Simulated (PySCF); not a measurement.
# r2SCAN/def2-SVP run of C2HF2Ga (SMILES C#[C][Ga]([F])[F])

Aim: the vertical singlet–triplet gap of C2HF2Ga at r2SCAN/def2-SVP, from 2 runs. Input form: a Python script.

The results are computed with PySCF 2.14.0.

### Step 1. The structure to begin with

The species is C2HF2Ga (6 atoms), meant as a singlet with charge 0. SMILES: `C#[C][Ga]([F])[F]`. The shape is that of a PBE0-D4/def2-TZVP optimisation.

Bond lengths: C1–C2 1.205 Å, C2–Ga3 1.875 Å, Ga3–F4 1.734 Å, Ga3–F5 1.734 Å, C1–H6 1.067 Å. Angles: C1–C2–Ga3 180.0°, C2–Ga3–F4 123.5°, C2–Ga3–F5 123.5°, F4–Ga3–F5 113.0°, C2–C1–H6 180.0°.

### Step 2. The energy at r2SCAN/def2-SVP

File calc.py:

```python
from pyscf import gto, dft

mol = gto.M(
    atom='''
C     -0.458448     1.854955     2.999373
C     -0.164406     0.666884     1.078845
Ga     0.291963    -1.180890    -1.909001
F      0.456558    -4.452195    -2.005566
F      0.592996     0.204657    -4.863399
H     -0.718663     2.906777     4.699749
''',
    verbose=3,
    basis='def2-svp',
    max_memory=1860,
    unit='bohr',
)

mf = dft.RKS(mol, xc='r2scan')
mf.grids.level = 1
mf.conv_tol = 1e-10
mf.kernel()
if not mf.converged:
    mf = mf.newton().run(mf.mo_coeff, mf.mo_occ)

energy = mf.e_tot
print('E(%s) = %.9f' % ('R2SCAN', energy))
```

On the command line:

```bash
OMP_NUM_THREADS=1 python calc.py
```

Output:

```text
converged SCF energy = -2200.76963975941
E(R2SCAN) = -2200.769639759
```

It took 6.9 s on 1 thread of Arm Neoverse V1, shared host; peak memory 0.31 GiB.

### Step 3. The triplet

File start.xyz:

```xyz
6

C     -0.242600     0.981600     1.587200
C     -0.087000     0.352900     0.570900
Ga     0.154500    -0.624900    -1.010200
F      0.241600    -2.356000    -1.061300
F      0.313800     0.108300    -2.573600
H     -0.380300     1.538200     2.487000
```

File run.py:

```python
from pyscf import gto, dft

molecule = gto.M(
    atom='start.xyz',
    basis='def2-svp',
    verbose=4,
    max_memory=1860,
    spin=2,
)

mf = dft.UKS(molecule, xc='r2scan')
mf.grids.level = 1
mf.conv_tol = 1e-10
mf.kernel()
if not mf.converged:
    mf = mf.newton().run(mf.mo_coeff, mf.mo_occ)

e_tot = mf.e_tot
print('Final energy', e_tot)
```

On the command line:

```bash
OMP_NUM_THREADS=1 python run.py
```

Output:

```text
PySCF version 2.14.0

[... 64 lines left out ...]
[... the frontier-level lines of each cycle are left out ...]
[... 17 lines left out ...]
[... 17 lines left out ...]
[... 17 lines left out ...]
[... 17 lines left out ...]
[... 17 lines left out ...]
[... 5 lines left out ...]

cycle= 18 E= -2200.57552139057  delta_E= -5.59e-10  |g|= 1.13e-05  |ddm|= 7.61e-05


cycle= 19 E= -2200.5755213909  delta_E= -3.36e-10  |g|= 9.14e-06  |ddm|= 6.28e-05


cycle= 20 E= -2200.57552139089  delta_E= 7.73e-12  |g|= 7.01e-06  |ddm|= 1.34e-05


Extra cycle  E= -2200.57552139238  delta_E= -1.49e-09  |g|= 1.73e-05  |ddm|= 0.000166
converged SCF energy = -2200.57552139238  <S^2> = 2.0076667  2S+1 = 3.0051068
Final energy -2200.5755213923794
```

It took 18 s on 1 thread of Arm Neoverse V1, shared host; peak memory 0.32 GiB.

### Step 4. Outcome

At r2SCAN/def2-SVP:

| quantity | value |
| --- | --- |
| singlet: total energy | -2200.76964 Eh |
| singlet: dipole moment | 3.13 D |
| singlet: HOMO energy | -8.09 eV |
| singlet: LUMO energy | -2.30 eV |
| singlet: HOMO–LUMO gap | 5.78 eV |
| triplet: total energy | -2200.57552 Eh |
| triplet: dipole moment | 5.52 D |
| triplet: HOMO energy (highest over α and β) | -3.34 eV |
| triplet: ⟨S²⟩ | 2.008 |
| vertical energy of the triplet above the singlet | 5.282 eV |

What this shows: At this shape the triplet lies 5.28 eV (510 kJ/mol) above the singlet. Mulliken charges (triplet) run from -0.38 on F4 to +0.63 on Ga3.
